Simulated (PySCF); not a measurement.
**C₂H₈OSi₂: NMR shifts, electronic excitations and K edges in gas and solvents**

Aim: compute the NMR shifts, electronic excitations and K edges of C₂H₈OSi₂ (`C1C[SiH2]O[SiH2]1`), and see what a dielectric continuum does where one was used.

The runs use PySCF 2.14.0, with density-fitted response routines of our own; the level of theory stands in each step. All values are computed, except where a source is named. Atoms count from 0, in the outputs and in this text.

### 1 The molecule as given

13 atoms, charge 0, multiplicity 1; geometry from: GFN2-xTB.

Bonds of the start (Å): C0–C1 1.54, C1–Si2 1.91, Si2–O3 1.64, O3–Si4 1.64, Si4–C0 1.91, C0–H5 1.09, C0–H6 1.09, C1–H7 1.09, C1–H8 1.09, Si2–H9 1.46, Si2–H10 1.46, Si4–H11 1.46, Si4–H12 1.46.

### 2 Relaxing the molecule at PBE0-D3(BJ)/def2-SVP

What the job is given:

```
{"job": {"xc": "PBE0", "basis": "def2-SVP", "d3": "d3bj", "grid": 1, "kind": "geom"}, "charge": 0, "multiplicity": 1}
C     -1.182472    -0.345655     0.101972
C      0.045477    -1.214528    -0.220791
Si     1.602136    -0.196413     0.211913
O      0.944573     1.302021     0.115229
Si    -0.668374     1.480484    -0.115580
H     -2.039162    -0.644880    -0.502425
H     -1.469802    -0.509809     1.143143
H      0.054308    -1.433147    -1.290950
H     -0.017005    -2.177333     0.287085
H      2.654164    -0.253711    -0.795435
H      2.074060    -0.374775     1.581897
H     -1.145502     2.371251     0.934571
H     -0.856789     1.996982    -1.468357
```

What it wrote:

```text
step   0  E = -734.59606848  max force = 0.022510
step   1  E = -734.60286518  max force = 0.003055
step   2  E = -734.60332818  max force = 0.001254
step   3  E = -734.60339597  max force = 0.000592
step   4  E = -734.60341519  max force = 0.000210
step   5  E = -734.60343650  max force = 0.000585
step   6  E = -734.60346284  max force = 0.000884
step   7  E = -734.60348019  max force = 0.000597
step   8  E = -734.60348555  max force = 0.000168
optimisation converged
```

Run time: 72 s. Hardware: 1 thread, shared host.

Along the way:

| step | energy from step 0 (eV) | largest force component (eV/Å) |
| --- | --- | --- |
| 0 | 0.0000 | 1.1575 |
| 1 | -0.1849 | 0.1571 |
| 2 | -0.1975 | 0.0645 |
| 3 | -0.1994 | 0.0304 |
| 4 | -0.1999 | 0.0108 |
| 5 | -0.2005 | 0.0301 |
| 6 | -0.2012 | 0.0455 |
| 7 | -0.2017 | 0.0307 |
| 8 | -0.2018 | 0.0086 |

Distances of close pairs at the start and the end, largest changes first:

| bond | before (Å) | after (Å) | change (Å) |
| --- | --- | --- | --- |
| O3–Si4 | 1.639 | 1.681 | +0.042 |
| Si2–O3 | 1.639 | 1.681 | +0.042 |
| Si2–H10 | 1.460 | 1.495 | +0.035 |
| Si4–H12 | 1.460 | 1.495 | +0.034 |
| Si4–H11 | 1.457 | 1.492 | +0.034 |
| Si2–H9 | 1.458 | 1.491 | +0.034 |
| C1–Si2 | 1.910 | 1.897 | -0.013 |
| C0–Si4 | 1.910 | 1.897 | -0.012 |

The end geometry stands in the next job.

| at the end point | value |
| --- | --- |
| point group (found at 0.08 Å tolerance) | C2 |
| rotational constants (GHz, main isotopes) | 4.777, 3.128, 2.068 |
| dipole moment (D) | 1.91 |

### 3 Nuclear shieldings: PBE0/pcSseg-1 in benzene

What the job is given:

```
{"job": {"kind": "nmr", "xc": "PBE0", "basis": "pcSseg-1", "solvent": "benzene", "pop": true}, "charge": 0, "multiplicity": 1}
C     -1.033887    -0.494604     0.108434
C      0.178274    -1.366353    -0.290335
Si     1.730983    -0.382125     0.176534
O      1.138571     1.184676     0.036340
Si    -0.523887     1.310173    -0.178513
H     -1.951925    -0.782464    -0.428813
H     -1.250460    -0.612623     1.184544
H      0.196076    -1.516283    -1.384028
H      0.140230    -2.370128     0.162653
H      2.880802    -0.593266    -0.749654
H      2.182485    -0.637428     1.578363
H     -1.109835     2.264269     0.807010
H     -0.828400     1.790755    -1.560552
```

Method: GIAO PBE0/pcSseg-1 NMR shielding, non-relativistic, IEF-PCM benzene.

What it wrote:

```text
coarse grid: 11472 points
cycle   1  E = -734.7001982961  dE =  3.683e-01  |g| = 7.790e-01  |ddm| = 3.214e+00
cycle   2  E = -734.4903950998  dE =  2.098e-01  |g| = 1.294e+00  |ddm| = 1.714e+00
cycle   3  E = -734.8124060522  dE = -3.220e-01  |g| = 1.146e-01  |ddm| = 1.248e+00
cycle   4  E = -734.8146912115  dE = -2.285e-03  |g| = 5.155e-02  |ddm| = 1.317e-01
cycle   5  E = -734.8153545341  dE = -6.633e-04  |g| = 7.737e-03  |ddm| = 4.800e-02
cycle   6  E = -734.8153677608  dE = -1.323e-05  |g| = 1.200e-03  |ddm| = 9.542e-03
cycle   7  E = -734.8153681362  dE = -3.753e-07  |g| = 2.267e-04  |ddm| = 1.675e-03
final grid: 100456 points
cycle   8  E = -734.8543339743  dE = -1.013e-05  |g| = 8.318e-03  |ddm| = 1.575e-02
cycle   9  E = -734.8543132841  dE =  2.069e-05  |g| = 1.313e-02  |ddm| = 1.570e-02
cycle  10  E = -734.8543481293  dE = -3.485e-05  |g| = 9.283e-04  |ddm| = 9.802e-03
cycle  11  E = -734.8543482971  dE = -1.678e-07  |g| = 1.824e-04  |ddm| = 8.405e-04
cycle  12  E = -734.8543483050  dE = -7.884e-09  |g| = 1.966e-05  |ddm| = 1.834e-04
cycle  13  E = -734.8543483050  dE = -7.026e-11  |g| = 3.370e-06  |ddm| = 2.253e-05
converged SCF energy = -734.8543483050

GIAO shielding tensors (ppm)
atom      isotropic    diamagn.    paramagn.     s11        s22        s33       span
  0 C      176.782     254.023     -77.241    165.132    174.406    190.808     25.676
  1 C      176.709     253.430     -76.722    165.095    174.399    190.632     25.538
  2 Si     349.501     878.749    -529.248    291.316    338.712    418.474    127.157
  3 O      304.760     397.949     -93.189    224.259    334.823    355.200    130.941
  4 Si     349.500     878.996    -529.495    291.494    338.320    418.686    127.192
  5 H       30.155      30.515      -0.360     25.153     27.372     37.939     12.786
  6 H       30.252      31.627      -1.376     25.560     27.503     37.692     12.131
  7 H       30.253      31.093      -0.840     25.561     27.507     37.692     12.131
  8 H       30.159      29.972       0.188     25.153     27.379     37.946     12.793
  9 H       26.185      28.059      -1.873     22.990     23.942     31.624      8.633
 10 H       26.365      28.571      -2.206     22.868     24.100     32.126      9.258
 11 H       26.188      28.496      -2.309     22.997     23.943     31.623      8.626
 12 H       26.359      28.818      -2.459     22.859     24.098     32.119      9.260
```

Run time: 25 s. Hardware: 1 thread, shared host.

Shifts follow as δ = σ(reference) − σ, with reference shieldings (ppm) from runs at the same level and on the same kind of geometry: 1H TMS 31.25, 13C TMS 184.9, 29Si TMS 351.9, 17O H2O 338.8. The references are single molecules in the same continuum, so shifts against H2O, NH3, PH3, H3PO4 or CFCl3 are not on the usual liquid scales and can be off by tens of ppm. Atoms listed in one row are averaged.

| atoms | environment | σ (ppm) | δ (ppm) |
| --- | --- | --- | --- |
| C0, C1 | sp3 CH2 bonded to Si | 176.7 | 8.1 |
| H9, H10, H11, H12 | hydrogen on a silicon bonded to C, O, in a 5-membered ring | 26.27 | 4.98 |
| H5, H6, H7, H8 | hydrogen on an sp3 CH2 bonded to Si | 30.20 | 1.05 |
| Si2, Si4 | silicon bonded to C, O, 2 H, in a 5-membered ring | 349.5 | 2.4 |
| O3 | oxygen bonded to 2 Si, in a 5-membered ring | 304.8 | 34.0 |

The run also stored atomic charges by several schemes (e):

| atoms | Mulliken | IAO | Hirshfeld | ESP fit |
| --- | --- | --- | --- | --- |
| C0, C1 | -0.56 | -0.55 | -0.16 | -0.22 |
| Si2, Si4 | 0.86 | 0.97 | 0.40 | 0.59 |
| O3 | -0.76 | -0.88 | -0.33 | -0.52 |

Mayer bond orders: C0–C1 1.01, C1–Si2 0.92, Si2–O3 0.91, O3–Si4 0.91, Si4–C0 0.92.

Ring of atoms C0, C1, Si2, O3, Si4: NICS(0) -5.3, NICS(1) -3.0, NICS(1)zz -2.7 ppm (means of both faces).

### 4 Shielding tensors: PBE0/pcSseg-1 in cyclohexane

Same as in step 3 but for these lines:

```diff
@@ -1,2 +1,2 @@
-{"job": {"kind": "nmr", "xc": "PBE0", "basis": "pcSseg-1", "solvent": "benzene", "pop": true}, "charge": 0, "multiplicity": 1}
+{"job": {"kind": "nmr", "xc": "PBE0", "basis": "pcSseg-1", "solvent": "cyclohexane", "pop": false}, "charge": 0, "multiplicity": 1}
 C     -1.033887    -0.494604     0.108434
```

Method: GIAO PBE0/pcSseg-1 NMR shielding, non-relativistic, IEF-PCM cyclohexane.

What it wrote:

```text
coarse grid: 11472 points
cycle   1  E = -734.6997572767  dE =  3.687e-01  |g| = 7.795e-01  |ddm| = 3.214e+00
cycle   2  E = -734.4877658756  dE =  2.120e-01  |g| = 1.298e+00  |ddm| = 1.723e+00
cycle   3  E = -734.8121463813  dE = -3.244e-01  |g| = 1.155e-01  |ddm| = 1.257e+00
cycle   4  E = -734.8144711373  dE = -2.325e-03  |g| = 5.199e-02  |ddm| = 1.331e-01
cycle   5  E = -734.8151460032  dE = -6.749e-04  |g| = 7.818e-03  |ddm| = 4.859e-02
cycle   6  E = -734.8151595535  dE = -1.355e-05  |g| = 1.216e-03  |ddm| = 9.696e-03
cycle   7  E = -734.8151599392  dE = -3.857e-07  |g| = 2.311e-04  |ddm| = 1.697e-03
final grid: 100456 points
cycle   8  E = -734.8541266404  dE = -1.011e-05  |g| = 8.324e-03  |ddm| = 1.575e-02
cycle   9  E = -734.8541057871  dE =  2.085e-05  |g| = 1.316e-02  |ddm| = 1.574e-02
cycle  10  E = -734.8541408110  dE = -3.502e-05  |g| = 9.323e-04  |ddm| = 9.848e-03
cycle  11  E = -734.8541409802  dE = -1.692e-07  |g| = 1.840e-04  |ddm| = 8.467e-04
cycle  12  E = -734.8541409882  dE = -8.056e-09  |g| = 1.967e-05  |ddm| = 1.864e-04
cycle  13  E = -734.8541409883  dE = -6.548e-11  |g| = 3.388e-06  |ddm| = 2.249e-05
converged SCF energy = -734.8541409883

GIAO shielding tensors (ppm)
atom      isotropic    diamagn.    paramagn.     s11        s22        s33       span
  0 C      176.751     254.018     -77.267    165.126    174.364    190.762     25.636
  1 C      176.677     253.425     -76.748    165.089    174.357    190.585     25.496
  2 Si     349.619     878.747    -529.128    291.575    338.673    418.609    127.034
  3 O      304.565     397.887     -93.322    223.838    334.625    355.232    131.394
  4 Si     349.618     878.992    -529.374    291.753    338.280    418.822    127.069
  5 H       30.164      30.527      -0.363     25.166     27.386     37.942     12.776
  6 H       30.263      31.640      -1.377     25.574     27.517     37.698     12.124
  7 H       30.265      31.107      -0.842     25.575     27.520     37.699     12.124
  8 H       30.169      29.985       0.185     25.166     27.393     37.949     12.783
  9 H       26.184      28.053      -1.870     22.990     23.939     31.622      8.632
 10 H       26.362      28.565      -2.203     22.868     24.095     32.124      9.256
 11 H       26.186      28.490      -2.304     22.996     23.939     31.621      8.625
 12 H       26.356      28.811      -2.455     22.859     24.093     32.117      9.258
```

Wall time 23 s (1 thread, shared host).

In short: δ C0 8.1, Si2 2.3, O3 33.7, H9 4.99, H5 1.04 ppm (means over like atoms).

### 5 Ultraviolet spectrum: B3LYP/def2-SVPD

Same as in step 4 but for these lines:

```diff
@@ -1,2 +1,2 @@
-{"job": {"kind": "nmr", "xc": "PBE0", "basis": "pcSseg-1", "solvent": "cyclohexane", "pop": false}, "charge": 0, "multiplicity": 1}
+{"job": {"kind": "uv", "xc": "B3LYP", "basis": "def2-SVPD", "dynamic": true, "nstates": 6, "ntriplets": 0}, "charge": 0, "multiplicity": 1}
 C     -1.033887    -0.494604     0.108434
```

With the program's defaults for keys left out, this is: TDDFT B3LYP/def2-SVPD, vertical, gas phase, core orbitals frozen in the response.

What it wrote:

```text
coarse grid: 11472 points
cycle   1  E = -734.8257551500  dE =  3.460e-01  |g| = 8.289e-01  |ddm| = 4.496e+00
cycle   2  E = -734.4525769352  dE =  3.732e-01  |g| = 1.573e+00  |ddm| = 2.492e+00
cycle   3  E = -734.9597613872  dE = -5.072e-01  |g| = 1.526e-01  |ddm| = 1.614e+00
cycle   4  E = -734.9640713007  dE = -4.310e-03  |g| = 7.530e-02  |ddm| = 2.983e-01
cycle   5  E = -734.9655345575  dE = -1.463e-03  |g| = 1.221e-02  |ddm| = 9.506e-02
cycle   6  E = -734.9655778894  dE = -4.333e-05  |g| = 2.040e-03  |ddm| = 2.952e-02
cycle   7  E = -734.9655791265  dE = -1.237e-06  |g| = 3.110e-04  |ddm| = 4.497e-03
final grid: 100456 points
cycle   8  E = -735.0721845728  dE = -1.989e-05  |g| = 3.622e-03  |ddm| = 6.845e-02
cycle   9  E = -735.0721804286  dE =  4.144e-06  |g| = 5.444e-03  |ddm| = 1.033e-02
cycle  10  E = -735.0721879324  dE = -7.504e-06  |g| = 5.134e-04  |ddm| = 6.535e-03
cycle  11  E = -735.0721879809  dE = -4.851e-08  |g| = 1.916e-04  |ddm| = 7.998e-04
cycle  12  E = -735.0721879883  dE = -7.398e-09  |g| = 2.761e-05  |ddm| = 2.480e-04
cycle  13  E = -735.0721879886  dE = -2.487e-10  |g| = 7.401e-06  |ddm| = 6.649e-05
converged SCF energy = -735.0721879886

Static polarisability (au): isotropic 75.983, principal 68.779 74.280 84.891

Singlet excitations
state   eV       nm        f      main configurations
  1   6.8754    180.3   0.00050   H->L 0.96
  2   7.1957    172.3   0.00327   H-1->L 0.74, H->L+1 0.23
  3   7.2604    170.8   0.00440   H->L+1 0.75, H-1->L 0.22
  4   7.3745    168.1   0.00481   H-2->L 0.77, H->L+2 0.20
  5   7.5496    164.2   0.01876   H->L+2 0.73, H-2->L 0.18
  6   7.5944    163.3   0.04761   H-1->L+1 0.96
```

Wall time 35 s (1 thread, shared host).

The orbitals next to the gap, with their largest atomic shares:

| orbital | eV | atoms |
| --- | --- | --- |
| HOMO−3 | -9.14 | Si2 16 %, Si4 15 %, H9 10 % |
| HOMO−2 | -8.53 | O3 24 %, C1 20 %, C0 20 % |
| HOMO−1 | -8.33 | O3 20 %, Si4 14 %, Si2 14 % |
| HOMO | -8.01 | O3 21 %, C1 14 %, C0 14 % |
| LUMO | -0.06 | Si4 22 %, Si2 22 %, O3 14 % |
| LUMO+1 | 0.15 | Si2 16 %, Si4 16 %, C0 11 % |
| LUMO+2 | 0.45 | Si2 21 %, Si4 21 %, H5 7 % |

With each of the 6 states as a Gaussian band of 0.4 eV half-width at 1/e, the curve within the window shown has maxima at 164 nm (ε 3,000) L/(mol cm). Beyond the last state computed it falls off for lack of states. The curve at chosen wavelengths:

nm, ε (L/mol/cm) and a bar:
```
      157       1516 ###############
      159       2128 ######################
      160       2407 ########################
      162       2829 #############################
      163       2945 ##############################
      165       2966 ##############################
      167       2729 ############################
      168       2539 ##########################
      170       2079 #####################
      171       1835 ###################
      173       1368 ##############
      175        968 ##########
      176        801 ########
      178        533 #####
      179        429 ####
      181        273 ###
      183        169 ##
      184        132 #
      186         80 #
      187         62 #
      189         36 
      191         21 
      192         16 
      194          9 
      195          7 
      197          4
```

Ground-state properties from the same run:

| property | computed |
| --- | --- |
| dipole moment (D) | 1.85 |
| polarisability (Å³) | 11.26 |
| HOMO–LUMO gap (eV) | 7.96 |
| −ε(HOMO) (eV) | 8.01 |
| C6 with itself (au) | 2194 |

(Continued in part 2 of 2.)
